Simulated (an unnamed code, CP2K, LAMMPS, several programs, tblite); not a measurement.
Energy against volume for InP (zincblende), at fixed shape and fractional coordinates, computed by several methods (PBE and r2SCAN, where shown, with plane waves in the unnamed code); the cell shown is that of r2SCAN. The symmetry is F-43m (No. 216, cubic); a = 5.908 Å in the conventional setting, 25.77 Å³ an atom. In has 4 P at 2.56 Å; P has 4 In at 2.56 Å. No spin polarisation and no zero-point or thermal motion. Energies count from each curve's lowest point; fits are third-order Birch-Murnaghan.

```xyz
2
Lattice="0.0000 2.9538 2.9538 2.9538 0.0000 2.9538 2.9538 2.9538 0.0000" Properties=species:S:1:pos:R:3 pbc="T T T"
In    0.0000    0.0000    0.0000
P     1.4769    1.4769    1.4769
```

light PBE (260 eV and a coarse mesh), on the shape of the cell shown:
```
V (Å³/atom)  E (meV/atom)
     23.710         75.22
     24.741          5.03
     25.771         13.45
     26.802          0.00
     27.833          0.36
     28.864         30.41
```
The points scatter about the fit by more than 0.3 meV an atom, since at so low a cutoff the number of plane waves jumps with the volume, so no fit is quoted.

Q: PBE/SZV (CP2K), on the shape of the cell shown, gives
```csv
V (Å³/atom),E (meV/atom)
22.679,240.60
24.225,101.32
25.771,27.08
27.318,0.00
28.864,6.89
```
What equilibrium volume and bulk modulus follow?

A: V₀ = 27.71 Å³ an atom and B₀ = 58 GPa.

GFN2-xTB (tblite), on the shape of the cell shown, as a cluster of 64 atoms at the zone centre:

| V (Å³/atom) | E (meV/atom) |
| --- | --- |
| 22.679 | 175.24 |
| 24.225 | 76.56 |
| 25.771 | 28.35 |
| 27.318 | 0.00 |
| 28.864 | 0.68 |

This method gives a far smaller gap than DFT in a full basis, or none.
The points scatter about the fit by more than 0.3 meV an atom, so no fit is quoted.

PBE, on the shape of its own relaxed cell:

| V (Å³/atom) | E (meV/atom) |
| --- | --- |
| 24.856 | 20.12 |
| 25.649 | 4.77 |
| 26.442 | 0.00 |
| 27.235 | 4.14 |
| 28.029 | 15.78 |

V₀ = 26.45 Å³ an atom and B₀ = 60 GPa.

InP.vashishta (LAMMPS), on the shape of its own relaxed cell:

| V (Å³/atom) | E (meV/atom) |
| --- | --- |
| 23.747 | 23.63 |
| 24.504 | 5.50 |
| 25.262 | 0.00 |
| 26.020 | 4.80 |
| 26.778 | 17.98 |

V₀ = 25.26 Å³ an atom and B₀ = 72 GPa.

Spin-orbit coupling is left out, which matters wherever the heavy atoms make up the band edges.

Wall-clock times, where recorded: PBE single point in the unnamed code (11 runs, 2 atoms), 0.38 to 0.83 s each on 2 threads. They ran on Arm Neoverse V1. The hosts were shared, and the unnamed code was a development build.
